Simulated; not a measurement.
# Si3C2: from a guess to a relaxed structure, part 2 of 3

Aim: relax a trial structure of Si3C2 and see where it ends.

DFT PBE, scalar-relativistic, plane waves, PAW. Earlier steps stand in the parts before.

**4. A loose first relaxation**

File input.yaml:

```yaml
crystal:
  lattice:
    - [4.65672377, 0.0, 0.0]
    - [-2.32836188, 4.03284108, 0.0]
    - [0.0, 0.0, 4.34302624]
  atoms:
    - { symbol: Si, position: [0.5, 0.0, 0.5] }
    - { symbol: Si, position: [0.0, 0.5, 0.5] }
    - { symbol: Si, position: [0.5, 0.5, 0.5] }
    - { symbol: C, position: [0.33333333, 0.66666667, 0.5] }
    - { symbol: C, position: [0.66666667, 0.33333333, 0.5] }
basis:
  ecutwfc: 420
kpoints:
  mp_grid: { grid: [6, 6, 4] }
hamiltonian:
  xc: pbe
scf:
  occupations: { method: gaussian, width: 0.1 }
  lower_state_search: "off"
output:
  forces: true
  stress: true
  eigenvalues: true
relax:
  adjacent_minimum: "off"
  f_tol: 0.04
  max_steps: 70
  cell: { stress_tol: 0.4 }
```

Started as:

```console
$ dft run input.yaml --threads 1 --pin off --max-ram 2560MiB --backend cpu --events-out ev --progress --plain --runs-dir out
```

The program printed:

```text
Warning: RAYON_NUM_THREADS=1 ignored (pool sized by the plan → 1); use --threads N
Engine: dft, aarch64-unknown-linux-gnu
Pseudopotentials: kind: paw
Pseudopotential: Si, paw, valence charge 4, recommended cutoff 420 eV (normal), Si.paw
Pseudopotential: C, paw, valence charge 4, recommended cutoff 420 eV (normal), C.paw
Functional definition: PBE
  parameter kappa = 0.804
  parameter beta = 0.06672455060314922
  exchange = pbe_x(kappa = kappa, mu = beta*pi^2/3)
  correlation = pbe_c(beta = beta)
Crystal: 5 atoms, lattice volume = 81.561 Å³
Basis set: ecut = 420 eV, 1617 PW (Γ), exchange–correlation on 64×64×60 points (8 copies of the dense FFT grid, shifted against one another)
Bands: 15, of which v1, the nominal top of the filled ones, is band 10 counted from 1 (9 counted from 0)
Symmetry: 24 space group operations
Space group: P6/mmm (ITA 191), of the structure as read, at distance tolerance 4.3e-5 Å
k-points: 21 of 144
Non-local potential: Si, projectors of the file, l = 0: 2, l = 1: 2, l = 2: 2
Non-local potential: C, projectors of the file, l = 0: 2, l = 1: 2, l = 2: 1
PAW form: soft (Blöchl's): semilocal exchange-correlation on the pseudo side does not see the compensation charge
PAW one-centre angular grid: Si, 110 points (default); XC on 64 Gauss nodes
PAW one-centre angular grid: C, 110 points (default); XC on 64 Gauss nodes
Initial density: superposition of atomic densities (neutral atoms: chi_scale 0, normalization atom), corrected by the library's trained network
Initial wavefunctions: pseudopotential atomic-orbital guess
Functional: x = pbe(κ = 0.804, μ = 0.2195149727645171), c = pbe(β = 0.06672455060314922)
SCF iter   1: F=—  HF=-2370.932941 eV  |F-HF|=—  |Δ(HF+E_count)|=         —  Δρ=2.31e-2  dr2=4.34e-1  ethr=1.77e-3  ⟨swp⟩=6.2  Hψ=2159  notcnv=0
preconditioner: auto → LDOS  [metal: Δε(μ)=0.042 eV  Ē_g=9.485 eV  σ=0.100 eV  W_gap=0.23  n_scr=20 (ndim 8)  ℏωp=16.6 eV  f_vac=0.021  D(μ)=3.89/eV (n_scr^D=28)  β→1.0]
SCF iter   2: F=—  HF=-2370.915710 eV  |F-HF|=—  |Δ(HF+E_count)|=   1.72e-2  Δρ=6.65e-3  dr2=4.42e-2  ethr=1.77e-3  ⟨swp⟩=2.9  Hψ=759  notcnv=0  defer=10
preconditioner: auto → Kerker (q_TF=auto, 2.158 Å⁻¹)  [metal: Δε(μ)=0.027 eV  Ē_g=9.476 eV  σ=0.100 eV  W_gap=0.15  n_scr=20 (ndim 8)  ℏωp=16.4 eV  f_vac=0.000  D(μ)=3.90/eV (n_scr^D=28)  β→0.5]
SCF iter   3: F=—  HF=-2370.922562 eV  |F-HF|=—  |Δ(HF+E_count)|=   6.85e-3  Δρ=3.07e-3  dr2=1.64e-2  ethr=2.21e-4  ⟨swp⟩=2.0  Hψ=339  notcnv=0  defer=10
SCF iter   4: F=—  HF=-2370.921917 eV  |F-HF|=—  |Δ(HF+E_count)|=   6.45e-4  Δρ=8.05e-4  dr2=6.23e-4  ethr=8.20e-5  ⟨swp⟩=2.0  Hψ=355  notcnv=0  defer=10
SCF iter   5: F=—  HF=-2370.922369 eV  |F-HF|=—  |Δ(HF+E_count)|=   4.52e-4  Δρ=2.27e-4  dr2=7.74e-5  ethr=3.12e-6  ⟨swp⟩=2.4  Hψ=447  notcnv=0  defer=10
SCF iter   6: F=—  HF=-2370.922535 eV  |F-HF|=—  |Δ(HF+E_count)|=   1.66e-4  Δρ=6.23e-5  dr2=5.20e-6  ethr=3.87e-7  ⟨swp⟩=2.3  Hψ=459  notcnv=0  defer=10
SCF iter   7: F=—  HF=-2370.922540 eV  |F-HF|=—  |Δ(HF+E_count)|=   4.63e-6  Δρ=1.47e-5  dr2=1.42e-7  ethr=2.60e-8  ⟨swp⟩=2.7  Hψ=502  notcnv=0  defer=10
SCF iter   8: F=-2370.922540 eV  HF=-2370.922540 eV  |F-HF|=1.51e-8  |Δ(HF+E_count)|=   2.74e-7  Δρ=2.96e-6  dr2=8.12e-9  ethr=5.00e-10  ⟨swp⟩=7.8  Hψ=1656  notcnv=0
SCF 1 converged in 8 iterations: F = -2370.922540 eV  dr2 = 8.12e-9
relax step   1: F+E_penalty+E_count = -2370.92254024 eV  Δ(F+E_penalty+E_count) = +0.000e0 eV  max|allowed force component| = 4.626e-17 eV/Å  Δτ_max = 0.0000 Å  P = +156.872 GPa  Ω = 81.561 Å³  (8 SCF iters, dr2 threshold 1.00e-7 eV, accepted)
Crystal: 5 atoms, lattice volume = 89.543 Å³
Basis set: ecut = 420 eV, 1713 PW (Γ), exchange–correlation on 64×64×60 points (8 copies of the dense FFT grid, shifted against one another)
Initial density: handed on by an earlier stage of this run
Initial wavefunctions: those handed on with the density
SCF iter   1: F=—  HF=-2381.820065 eV  |F-HF|=—  |Δ(HF+E_count)|=         —  Δρ=4.91e-2  dr2=2.68e0  ethr=3.10e-3  ⟨swp⟩=6.9  Hψ=1819  notcnv=0
preconditioner: auto → Resta (q_TF=auto, 2.125 Å⁻¹)  ε∞=4.3  [insulator: Δε(μ)=0.106 eV  Ē_g=8.955 eV  σ=0.100 eV  W_gap=0.52  n_scr=20 (ndim 8)  ℏωp=16.2 eV  f_vac=0.000  D(μ)=3.13/eV (n_scr^D=20)  ε∞_Penn≈4.3]
SCF iter   2: F=—  HF=-2381.011083 eV  |F-HF|=—  |Δ(HF+E_count)|=   8.09e-1  Δρ=8.74e-3  dr2=7.47e-2  ethr=3.10e-3  ⟨swp⟩=2.7  Hψ=816  notcnv=0  defer=9
SCF iter   3: F=—  HF=-2380.990373 eV  |F-HF|=—  |Δ(HF+E_count)|=   2.07e-2  Δρ=3.68e-3  dr2=6.44e-3  ethr=3.73e-4  ⟨swp⟩=2.1  Hψ=584  notcnv=0  defer=9
SCF iter   4: F=—  HF=-2380.989656 eV  |F-HF|=—  |Δ(HF+E_count)|=   7.17e-4  Δρ=2.88e-4  dr2=7.39e-5  ethr=3.22e-5  ⟨swp⟩=2.8  Hψ=510  notcnv=0  defer=9
SCF iter   5: F=—  HF=-2380.989858 eV  |F-HF|=—  |Δ(HF+E_count)|=   2.02e-4  Δρ=7.75e-5  dr2=8.78e-6  ethr=3.69e-7  ⟨swp⟩=2.7  Hψ=536  notcnv=0  defer=9
SCF iter   6: F=—  HF=-2380.989863 eV  |F-HF|=—  |Δ(HF+E_count)|=   4.63e-6  Δρ=1.90e-5  dr2=8.33e-7  ethr=4.39e-8  ⟨swp⟩=2.7  Hψ=476  notcnv=0  defer=9
SCF iter   7: F=-2380.989864 eV  HF=-2380.989864 eV  |F-HF|=5.78e-9  |Δ(HF+E_count)|=   5.46e-7  Δρ=3.29e-6  dr2=9.42e-9  ethr=2.50e-9  ⟨swp⟩=9.1  Hψ=1692  notcnv=0
SCF 2 converged in 7 iterations: F = -2380.989864 eV  dr2 = 9.42e-9
relax step   2: F+E_penalty+E_count = -2380.98986356 eV  Δ(F+E_penalty+E_count) = -1.007e1 eV  max|allowed force component| = 1.156e-16 eV/Å  Δτ_max = 0.0000 Å  P = +107.197 GPa  Ω = 89.543 Å³  energy of the carried Pulay correction = -8.008e-3 eV  (7 SCF iters, dr2 threshold 5.00e-7 eV, accepted)
Crystal: 5 atoms, lattice volume = 97.808 Å³
Basis set: ecut = 420 eV, 1941 PW (Γ), exchange–correlation on 64×64×60 points (8 copies of the dense FFT grid, shifted against one another)
SCF iter   1: F=—  HF=-2388.799172 eV  |F-HF|=—  |Δ(HF+E_count)|=         —  Δρ=4.15e-2  dr2=2.17e0  ethr=3.10e-3  ⟨swp⟩=6.2  Hψ=1723  notcnv=0
preconditioner: auto → Kerker (q_TF=auto, 2.094 Å⁻¹)  [metal: Δε(μ)=0.072 eV  Ē_g=8.129 eV  σ=0.100 eV  W_gap=0.39  n_scr=20 (ndim 8)  ℏωp=15.2 eV  f_vac=0.000  D(μ)=2.13/eV (n_scr^D=8)]
SCF iter   2: F=—  HF=-2388.188118 eV  |F-HF|=—  |Δ(HF+E_count)|=   6.11e-1  Δρ=1.07e-2  dr2=1.64e-1  ethr=3.10e-3  ⟨swp⟩=2.3  Hψ=777  notcnv=0  defer=8
SCF iter   3: F=—  HF=-2388.141945 eV  |F-HF|=—  |Δ(HF+E_count)|=   4.62e-2  Δρ=3.50e-3  dr2=8.99e-3  ethr=8.19e-4  ⟨swp⟩=2.0  Hψ=567  notcnv=0  defer=8
SCF iter   4: F=—  HF=-2388.141222 eV  |F-HF|=—  |Δ(HF+E_count)|=   7.23e-4  Δρ=4.75e-4  dr2=2.62e-4  ethr=4.50e-5  ⟨swp⟩=2.3  Hψ=602  notcnv=0  defer=7
SCF iter   5: F=—  HF=-2388.141416 eV  |F-HF|=—  |Δ(HF+E_count)|=   1.94e-4  Δρ=1.70e-4  dr2=3.19e-5  ethr=1.31e-6  ⟨swp⟩=2.1  Hψ=507  notcnv=0  defer=7
SCF iter   6: F=—  HF=-2388.141440 eV  |F-HF|=—  |Δ(HF+E_count)|=   2.38e-5  Δρ=3.74e-5  dr2=2.63e-6  ethr=1.59e-7  ⟨swp⟩=2.6  Hψ=530  notcnv=0  defer=7
SCF iter   7: F=-2388.141442 eV  HF=-2388.141442 eV  |F-HF|=8.29e-8  |Δ(HF+E_count)|=   2.10e-6  Δρ=1.27e-5  dr2=3.58e-7  ethr=2.50e-9  ⟨swp⟩=8.7  Hψ=1724  notcnv=0
SCF 3 converged in 7 iterations: F = -2388.141442 eV  dr2 = 3.58e-7
relax step   3: F+E_penalty+E_count = -2388.14144197 eV  Δ(F+E_penalty+E_count) = -7.152e0 eV  max|allowed force component| = 1.628e-16 eV/Å  Δτ_max = 0.0000 Å  P = +71.585 GPa  Ω = 97.808 Å³  energy of the carried Pulay correction = -1.556e-2 eV  (7 SCF iters, dr2 threshold 5.00e-7 eV, accepted)
[... from here on, the SCF cycles and remarks between the steps are left out ...]
relax step   4: F+E_penalty+E_count = -2393.05308820 eV  Δ(F+E_penalty+E_count) = -4.912e0 eV  max|allowed force component| = 3.007e-17 eV/Å  Δτ_max = 0.0000 Å  P = +45.624 GPa  Ω = 106.327 Å³  energy of the carried Pulay correction = -2.265e-2 eV  (7 SCF iters, dr2 threshold 5.00e-7 eV, accepted)
relax step   5: F+E_penalty+E_count = -2396.34670786 eV  Δ(F+E_penalty+E_count) = -3.294e0 eV  max|allowed force component| = 1.554e-16 eV/Å  Δτ_max = 0.0000 Å  P = +26.871 GPa  Ω = 113.236 Å³  energy of the carried Pulay correction = -2.798e-2 eV  (7 SCF iters, dr2 threshold 5.00e-7 eV, accepted)
relax step   6: F+E_penalty+E_count = -2398.23309467 eV  Δ(F+E_penalty+E_count) = -1.886e0 eV  max|allowed force component| = 6.661e-17 eV/Å  Δτ_max = 0.0000 Å  P = +13.639 GPa  Ω = 120.733 Å³  energy of the carried Pulay correction = -3.335e-2 eV  (6 SCF iters, dr2 threshold 5.00e-7 eV, accepted)
relax step   7: F+E_penalty+E_count = -2399.25870211 eV  Δ(F+E_penalty+E_count) = -1.026e0 eV  max|allowed force component| = 1.110e-16 eV/Å  Δτ_max = 0.0000 Å  P = +4.565 GPa  Ω = 123.671 Å³  energy of the carried Pulay correction = -3.539e-2 eV  (6 SCF iters, dr2 threshold 5.00e-7 eV, accepted)
relax step   8: F+E_penalty+E_count = -2399.59997942 eV  Δ(F+E_penalty+E_count) = -3.413e-1 eV  max|allowed force component| = 1.110e-16 eV/Å  Δτ_max = 0.0000 Å  P = +0.989 GPa  Ω = 121.293 Å³  energy of the carried Pulay correction = -3.381e-2 eV  (6 SCF iters, dr2 threshold 5.00e-7 eV, accepted)
relax step   9: F+E_penalty+E_count = -2399.79179887 eV  Δ(F+E_penalty+E_count) = -1.918e-1 eV  max|allowed force component| = 2.220e-16 eV/Å  Δτ_max = 0.0000 Å  P = -0.538 GPa  Ω = 116.400 Å³  energy of the carried Pulay correction = -3.041e-2 eV  (5 SCF iters, dr2 threshold 5.00e-7 eV, accepted)
relax step  10: F+E_penalty+E_count = -2399.96160090 eV  Δ(F+E_penalty+E_count) = -1.698e-1 eV  max|allowed force component| = 6.361e-17 eV/Å  Δτ_max = 0.0000 Å  P = -1.831 GPa  Ω = 110.116 Å³  energy of the carried Pulay correction = -2.578e-2 eV  (6 SCF iters, dr2 threshold 5.00e-7 eV, accepted)
relax step  11: F+E_penalty+E_count = -2400.16314177 eV  Δ(F+E_penalty+E_count) = -2.015e-1 eV  max|allowed force component| = 1.055e-16 eV/Å  Δτ_max = 0.0000 Å  P = -1.920 GPa  Ω = 103.152 Å³  energy of the carried Pulay correction = -2.029e-2 eV  (6 SCF iters, dr2 threshold 5.00e-7 eV, accepted)
relax step  12: F+E_penalty+E_count = -2400.36936463 eV  Δ(F+E_penalty+E_count) = -2.062e-1 eV  max|allowed force component| = 1.295e-16 eV/Å  Δτ_max = 0.0000 Å  P = +0.182 GPa  Ω = 95.743 Å³  energy of the carried Pulay correction = -1.397e-2 eV  (6 SCF iters, dr2 threshold 5.00e-7 eV, accepted)
relax step  13: F+E_penalty+E_count = -2401.06542814 eV  Δ(F+E_penalty+E_count) = -6.961e-1 eV  max|allowed force component| = 1.295e-16 eV/Å  Δτ_max = 0.0000 Å  P = +1.914 GPa  Ω = 89.514 Å³  energy of the carried Pulay correction = -8.251e-3 eV  (6 SCF iters, dr2 threshold 5.00e-7 eV, accepted)
relax step  14: F+E_penalty+E_count = -2401.50771466 eV  Δ(F+E_penalty+E_count) = -4.423e-1 eV  max|allowed force component| = 2.517e-16 eV/Å  Δτ_max = 0.0000 Å  P = +6.224 GPa  Ω = 83.581 Å³  energy of the carried Pulay correction = -2.402e-3 eV  (6 SCF iters, dr2 threshold 5.00e-7 eV, accepted)
relax step  15: F+E_penalty+E_count = -2401.57614887 eV  Δ(F+E_penalty+E_count) = -6.843e-2 eV  max|allowed force component| = 1.443e-16 eV/Å  Δτ_max = 0.0000 Å  P = -1.826 GPa  Ω = 89.271 Å³  energy of the carried Pulay correction = -8.051e-3 eV  (6 SCF iters, dr2 threshold 5.00e-7 eV, accepted)
relax step  16: F+E_penalty+E_count = -2401.58644655 eV  Δ(F+E_penalty+E_count) = -1.030e-2 eV  max|allowed force component| = 1.110e-16 eV/Å  Δτ_max = 0.0000 Å  P = -0.114 GPa  Ω = 87.812 Å³  energy of the carried Pulay correction = -6.640e-3 eV  (5 SCF iters, dr2 threshold 5.00e-7 eV, accepted)
relax step  17: F+E_penalty+E_count = -2402.24320433 eV  Δ(F+E_penalty+E_count) = -6.568e-1 eV  max|allowed force component| = 1.258e-16 eV/Å  Δτ_max = 0.0000 Å  P = +3.471 GPa  Ω = 87.812 Å³  stress off target by 5.03e0 GPa  SCF on the basis re-selected at this cell (its energy is not comparable with the rows above)  (7 SCF iters)
relax step  18: F+E_penalty+E_count = -2402.28180725 eV  Δ(F+E_penalty+E_count) = -3.860e-2 eV  max|allowed force component| = 2.961e-17 eV/Å  Δτ_max = 0.0000 Å  P = +0.133 GPa  Ω = 90.603 Å³  energy of the carried Pulay correction = -2.500e-3 eV  (6 SCF iters, dr2 threshold 5.00e-7 eV, accepted)
iter 1 solved again at ethr=4.28e-7 eV; its pass at ethr=3.10e-3 eV (dr2=8.56e-5 eV) is discarded
SCF iter   1: F=—  HF=-2402.284353 eV  |F-HF|=—  |Δ(HF+E_count)|=         —  Δρ=9.52e-5  dr2=1.40e-6  ethr=4.28e-7  ⟨swp⟩=3.2  Hψ=2986  notcnv=0
preconditioner: auto → LDOS  [metal: Δε(μ)=0.050 eV  Ē_g=8.288 eV  σ=0.100 eV  W_gap=0.28  n_scr=12 (ndim 8)  ℏωp=17.4 eV  f_vac=0.094  D(μ)=5.23/eV (n_scr^D=56)  β→1.0]
SCF iter   2: F=—  HF=-2402.284413 eV  |F-HF|=—  |Δ(HF+E_count)|=   5.95e-5  Δρ=9.74e-6  dr2=3.81e-8  ethr=7.00e-9  ⟨swp⟩=2.0  Hψ=523  notcnv=0
SCF iter   3: F=—  HF=-2402.284413 eV  |F-HF|=—  |Δ(HF+E_count)|=   4.81e-8  Δρ=3.28e-6  dr2=1.02e-8  ethr=1.60e-11  ⟨swp⟩=7.4  Hψ=1657  notcnv=0
SCF iter   4: F=-2402.284413 eV  HF=-2402.284413 eV  |F-HF|=7.49e-10  |Δ(HF+E_count)|=   1.25e-9  Δρ=1.25e-6  dr2=1.54e-9  ethr=1.60e-11  ⟨swp⟩=4.3  Hψ=1039  notcnv=0
SCF 19 converged in 4 iterations: F = -2402.284413 eV  dr2 = 1.54e-9
relax step  19: F+E_penalty+E_count = -2402.28441278 eV  Δ(F+E_penalty+E_count) = -2.606e-3 eV  max|allowed force component| = 1.480e-16 eV/Å  Δτ_max = 0.0000 Å  P = +0.144 GPa  Ω = 90.603 Å³  stress off target by 3.49e-1 GPa  SCF on the basis re-selected at this cell (its energy is not comparable with the rows above)  (4 SCF iters)
basis re-selected at this cell: Δ(F+E_penalty+E_count) = -2.606e-3 eV, ΔP = +0.010 GPa vs the last step (what re-selecting the basis moved, of the pressure what is left beyond the Pulay correction that the steps carried, after the strain that the cell walked since its last selection, with what the two solves' SCF thresholds leave and, on support functions, any second-order correction that the steps lacked; it is no measure of the basis error at this ecutwfc). This SCF's stress stands 3.49e-1 GPa from its target on what of the cell is left free (relax.cell.stress_tol is 4.00e-1 GPa) and its largest allowed force component is 1.48e-16 eV/Å (relax.f_tol is 4.00e-2 eV/Å): within both
SCF converged after 4 iterations
Free energy (F): -2402.284413 eV
Harris-Foulkes:  -2402.284413 eV  (|F-HF|=7.49e-10)
Internal energy: -2402.258293 eV  (E = F + TS)
E sigma→0 (E₀):  -2402.271353 eV
Entropy (-TS):   -0.026120 eV (-5.224 meV/atom)
Fermi energy:    4.882954 eV
--- Per-component energies (eV) ---
  E_band       = -22.356100
  E_kinetic    = 293.138853
  E_local      = -648.586949  (includes V_loc(G=0)·N_el)
  E_nonlocal   = 131.673583
  E_hartree    = 237.888595
  E_xc         = -259.426600
  E_vxc        = -256.317146  (∫ρ·V_xc dr)
  E_paw        = -1734.474667  (= ΣΔE_a)
  E_vpaw       = -18.040919  (= ΣTr[D̂ρ^β])
  E_aug_tail   = 0.000030  (compensation charges beyond the density's cutoff)
  E_ewald      = -422.471138
  E_smearing   = -0.026120  (= −TS)
  E_closure    = 0.000000  (closes the sum)
  Σ components = -2402.284413   (vs F -2402.284413, Δ=0.00e0)
--- Forces (eV/Å), atoms counted from 1 ---
  atom   1  Si    -0.00000000     0.00000000     0.00000000
  atom   2  Si     0.00000000    -0.00000000     0.00000000
  atom   3  Si    -0.00000000     0.00000000     0.00000000
  atom   4  C     -0.00000000    -0.00000000    -0.00000000
  atom   5  C      0.00000000     0.00000000     0.00000000
  max |Σ_I F_I| component: 1.85e-17 eV/Å
--- Stress (GPa, compression-positive) ---
        0.040765       0.000000       0.000000
        0.000000       0.040765       0.000000
        0.000000      -0.000000       0.348985
  P = ⅓ Tr σ = 0.1435 GPa (1.435 kbar)
--- Band table (eV; the first three rows and the last of 21) ---
  k-point 0: bands = ["-9.8222", "-8.0390", "-5.0364", "-5.0364", "-1.2544", "-1.2544", "1.5249", "4.0847", "4.0847", "5.9033", "5.9033", "6.6866", "7.6579", "8.0084", "8.1774"]
  k-point 1: bands = ["-8.6523", "-7.0322", "-3.7325", "-3.7325", "-0.2969", "-0.2969", "1.5239", "4.0336", "4.0782", "5.2454", "5.2454", "5.2566", "5.2566", "7.9497", "9.5440"]
  k-point 2: bands = ["-6.5650", "-5.4044", "-1.8968", "-1.1010", "-1.1010", "0.4689", "1.0518", "1.0518", "1.9331", "1.9331", "6.6239", "6.9093", "7.8725", "7.8725", "9.0116"]
  k-point 20: bands = ["-6.0690", "-6.0690", "-1.2546", "-1.1352", "-1.1352", "0.0208", "0.0208", "1.3904", "1.8684", "4.5108", "4.5108", "6.9268", "7.9062", "7.9062", "9.2151"]
--- Relaxed structure (17 steps of the walk, 17 accepted, 2 SCFs on fresh bases) ---
  F+E_penalty+E_count = -2402.28441278 eV   max|allowed force component| = 1.480e-16 eV/Å   (the final SCF, on the basis selected at the relaxed cell)
  cell:  # Å, volume = 90.6026 Å³
    - [6.492669532118894, -4.0248732665527946e-9, -2.4827290042359345e-33]
    - [-3.246334762573805, 5.622816755204624, 6.135305130165925e-33]
    - [-2.315481384309233e-33, 5.270357085804075e-33, 2.4817800404466888]
  atoms:
    - { symbol: Si, position: [0.5, 5.169878781590614e-26, 0.5] }
    - { symbol: Si, position: [-2.7755575615628914e-17, 0.5, 0.5] }
    - { symbol: Si, position: [0.5, 0.5, 0.5] }
    - { symbol: C, position: [0.33333333333333326, 0.6666666666666666, 0.5] }
    - { symbol: C, position: [0.6666666666666666, 0.3333333333333333, 0.5] }
```

Wall time 68 s (1 thread of Arm Neoverse N1, shared host); peak memory 0.35 GiB.

The steps of the relaxation:

```csv
step,energy from step 1 (eV/cell),largest force component (eV/Å),pressure (GPa),volume (Å³)
1,0.0000,0.0000,156.87,81.56
2,-10.0673,0.0000,107.20,89.54
3,-17.2189,0.0000,71.59,97.81
4,-22.1305,0.0000,45.62,106.33
5,-25.4242,0.0000,26.87,113.24
6,-27.3106,0.0000,13.64,120.73
7,-28.3362,0.0000,4.57,123.67
8,-28.6774,0.0000,0.99,121.29
9,-28.8693,0.0000,-0.54,116.40
10,-29.0391,0.0000,-1.83,110.12
11,-29.2406,0.0000,-1.92,103.15
12,-29.4468,0.0000,0.18,95.74
13,-30.1429,0.0000,1.91,89.51
14,-30.5852,0.0000,6.22,83.58
15,-30.6536,0.0000,-1.83,89.27
16,-30.6639,0.0000,-0.11,87.81
17,-31.3207,0.0000,3.47,87.81
18,-31.3593,0.0000,0.13,90.60
19,-31.3619,0.0000,0.14,90.60
```

Step 1 is the start. Steps 17, 19 each repeat the geometry before them on a plane-wave basis chosen anew, so the energy can jump there without any move.

|  | before | after | change |
| --- | --- | --- | --- |
| a (Å) | 4.657 | 6.493 | +39.4 % |
| b (Å) | 4.657 | 6.493 | +39.4 % |
| c (Å) | 4.343 | 2.482 | -42.9 % |
| volume (Å³/atom) | 16.31 | 18.12 | +11.1 % |
| shortest distance (Å) | 1.344 | 1.874 | +39.4 % |
| space group (0.01 Å) | P6/mmm | P6/mmm | same |

The run keeps the 24 symmetry operations of the start, so it could not have lowered the symmetry.

**5. Another rough relaxation**

The end of the coarse run is made exact in the group found at a tolerance of 0.06 Å and reduced to its primitive cell.

File input.yaml:

```yaml
crystal:
  lattice:
    - [6.4926695321, 0.0, 0.0]
    - [-3.2463347661, 5.6228167532, 0.0]
    - [0.0, 0.0, 2.4817800404]
  atoms:
    - { symbol: Si, position: [0.5, 0.0, 0.5] }
    - { symbol: Si, position: [0.0, 0.5, 0.5] }
    - { symbol: Si, position: [0.5, 0.5, 0.5] }
    - { symbol: C, position: [0.3333333333, 0.6666666667, 0.5] }
    - { symbol: C, position: [0.6666666667, 0.3333333333, 0.5] }
basis:
  ecutwfc: 420
kpoints:
  mp_grid: { grid: [3, 3, 8] }
hamiltonian:
  xc: pbe
scf:
  occupations: { method: gaussian, width: 0.1 }
  lower_state_search: "off"
output:
  forces: true
  stress: true
  eigenvalues: true
relax:
  adjacent_minimum: "off"
  f_tol: 0.04
  max_steps: 70
  cell: { stress_tol: 0.4 }
```

Started as:

```console
$ dft run input.yaml --threads 1 --pin off --max-ram 2560MiB --backend cpu --events-out ev --progress --plain --runs-dir out
```

The program printed, cut to the lines that bear on the results:

```text
[...]
relax step   5: F+E_penalty+E_count = -2402.37486263 eV  Δ(F+E_penalty+E_count) = -8.480e-4 eV  max|allowed force component| = 5.921e-17 eV/Å  Δτ_max = 0.0000 Å  P = +0.021 GPa  Ω = 90.733 Å³  stress off target by 3.46e-2 GPa  SCF on the basis re-selected at this cell (its energy is not [...]
SCF converged after 3 iterations
Free energy (F): -2402.374863 eV
[...]
E sigma→0 (E₀):  -2402.369335 eV
[...]
  cell:  # Å, volume = 90.7327 Å³
    - [6.590586131465556, 2.930280644182177e-11, 0.0]
    - [-3.295293065758155, 5.7076150156639285, 0.0]
    - [0.0, 0.0, 2.412044446458715]
  atoms:
    - { symbol: Si, position: [0.5, 0.0, 0.5] }
    - { symbol: Si, position: [0.0, 0.5, 0.5] }
    - { symbol: Si, position: [0.5, 0.5, 0.5] }
    - { symbol: C, position: [0.33333333333333337, 0.6666666666666667, 0.5] }
    - { symbol: C, position: [0.6666666666666669, 0.33333333333333337, 0.5] }
```

Run time: 13 s. Hardware: 1 thread of Arm Neoverse N1, shared host; peak memory 0.33 GiB.

(Part 2 of 3 ends here.)
